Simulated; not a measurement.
# CH5NO2Si: harmonic frequencies at the relaxed geometry from a Python script

Computed with an electronic-structure code through its Python package. Level of theory: PBE0/cc-pVDZ.

**1. The structure**

Bond lengths: N1–Si2 1.638 Å, Si2–O3 1.604 Å, O3–C4 1.491 Å, Si2–O5 1.646 Å, C4–O5 1.499 Å, N1–H6 1.023 Å, N1–H7 0.991 Å, Si2–H8 1.430 Å, C4–H9 1.067 Å, C4–H10 1.029 Å. Angles (14 of 17 angles, heavy atoms first): N1–Si2–O3 105.5°, N1–Si2–O5 109.6°, O3–Si2–O5 81.4°, Si2–O3–C4 93.8°, O3–C4–O5 90.2°, Si2–O5–C4 91.8°, N1–Si2–H8 121.9°, O3–Si2–H8 114.4°, O5–Si2–H8 116.5°, Si2–N1–H6 111.1°, Si2–N1–H7 112.7°, O3–C4–H9 109.1°, O3–C4–H10 114.4°, O5–C4–H9 110.0°.

No structure file is read: the coordinates are typed or built in the script.

**2. The code**

File ch5no2si.py:

```python
"""Vibrations of CH5NO2Si."""

import itertools

import dft
from ase.data import atomic_numbers, covalent_radii
import numpy as np

geometry_ang = [
    ("N", (-1.0888, 1.044, 1.1032)),
    ("Si", (-0.8182, -0.1556, 0.0216)),
    ("O", (0.5814, -0.8112, 0.45)),
    ("C", (1.2349, -0.5102, -0.8564)),
    ("O", (0.1098, 0.4146, -1.2128)),
    ("H", (-0.3731, 1.7712, 1.0325)),
    ("H", (-1.0808, 0.7219, 2.0408)),
    ("H", (-1.832, -1.102, -0.3265)),
    ("H", (1.2007, -1.3799, -1.4733)),
    ("H", (2.1491, -0.044, -0.7762)),
]
mol = dft.Crystal.molecule()
for symbol, xyz in geometry_ang:
    mol = mol.atom(symbol, xyz)

setup = mol.calculation().basis(gaussian="cc-pVDZ").functional("pbe0")
symbols = [site.symbol for site in mol.cartesian_sites]
start = np.array([site.position_ang for site in mol.cartesian_sites], dtype=float)
summary = setup.relax(force_tolerance=0.003).run(threads=1, backend="cpu").report
end = np.array(summary["positions_ang"])

# pairs closer than 1.2 times the sum of covalent radii, before or after
radius = [covalent_radii[atomic_numbers[s]] for s in symbols]
span = lambda where, i, j: np.linalg.norm(where[i] - where[j])
bonded = [(i, j) for i, j in itertools.combinations(range(len(symbols)), 2) if min(span(start, i, j), span(end, i, j)) < 1.2 * (radius[i] + radius[j])]
print("pair        before    after (A)")
for i, j in bonded:
    print(f"{symbols[i]}{i}-{symbols[j]}{j}".ljust(10), f"{span(start, i, j):8.4f} {span(end, i, j):8.4f}")
for first, second in list(itertools.combinations(bonded, 2)):
    shared = set(first) & set(second)
    if shared and symbols[(j := shared.pop())] != "H":
        i, k = sorted((set(first) | set(second)) - {j})
        u, v = end[i] - end[j], end[k] - end[j]
        angle = np.degrees(np.arccos(np.clip(u @ v / np.linalg.norm(u) / np.linalg.norm(v), -1, 1)))
        print(f"final angle {symbols[i]}{i}-{symbols[j]}{j}-{symbols[k]}{k}: {angle:.2f} deg")

# same settings at the minimum
minimum = dft.Crystal.molecule()
for symbol, place in zip(symbols, end):
    minimum = minimum.atom(symbol, place.tolist())
vibrating = (
    minimum.calculation()
    .basis(gaussian="cc-pVDZ")
    .functional("pbe0")
    .phonons(temperatures=(100, 500, 100))
)
vib = vibrating.run(threads=1, backend="cpu").report["vibrations"]
sums = vib["harmonic_sums"]
modes = [m["omega_inv_cm"] for m in sums["modes_at_gamma"] if m["rigid_motion"] == "no"]
for number, w in enumerate(modes, start=1):
    print(f"mode {number:2d} {w:9.1f} 1/cm {w / 8065.544 * 1000:8.2f} meV")
print("imaginary modes:", sum(w < 0 for w in modes), " zero-point energy:", round(sums["zero_point_energy_ev"], 4), "eV")
print("T (K)   F_vib (eV)   S_vib (meV/K)   C_vib (meV/K)")
for row in zip(sums["temperatures_k"], sums["vibrational_free_energy_ev"], vib["entropy_ev_per_k"], vib["heat_capacity_ev_per_k"]):
    print(f"{row[0]:6.1f} {row[1]:11.4f} {1000 * row[2]:13.4f} {1000 * row[3]:15.4f}")

# all hydrogen replaced by deuterium
heavier = vibrating.phonons(masses={"H": 2.014102}).run(threads=1, backend="cpu").report["vibrations"]["harmonic_sums"]
print("deuterated (1/cm):", " ".join(f"{m['omega_inv_cm']:.0f}" for m in heavier["modes_at_gamma"] if m["rigid_motion"] == "no"))
print("zero-point energy falls by", round(sums["zero_point_energy_ev"] - heavier["zero_point_energy_ev"], 4), "eV")
```

**3. What the engine is handed**

The engine receives this input (first run):

```yaml
crystal:
  periodic: [false, false, false]
  atoms:
    - { symbol: "N", position_ang: [-1.0888, 1.044, 1.1032] }
    - { symbol: Si, position_ang: [-0.8182, -0.1556, 0.0216] }
    - { symbol: O, position_ang: [0.5814, -0.8112, 0.45] }
    - { symbol: C, position_ang: [1.2349, -0.5102, -0.8564] }
    - { symbol: O, position_ang: [0.1098, 0.4146, -1.2128] }
    - { symbol: H, position_ang: [-0.3731, 1.7712, 1.0325] }
    - { symbol: H, position_ang: [-1.0808, 0.7219, 2.0408] }
    - { symbol: H, position_ang: [-1.832, -1.102, -0.3265] }
    - { symbol: H, position_ang: [1.2007, -1.3799, -1.4733] }
    - { symbol: H, position_ang: [2.1491, -0.044, -0.7762] }
basis:
  gaussian:
    orbitals: cc-pVDZ
hamiltonian:
  xc: pbe0
relax:
  f_tol: 0.003
```

**4. Launch**

Run with:

```console
$ python ch5no2si.py
```

Q: Estimate wall time and peak memory on 1 thread of Arm Neoverse V1, shared host.

About 8.2 min, with a peak of 0.29 GiB.
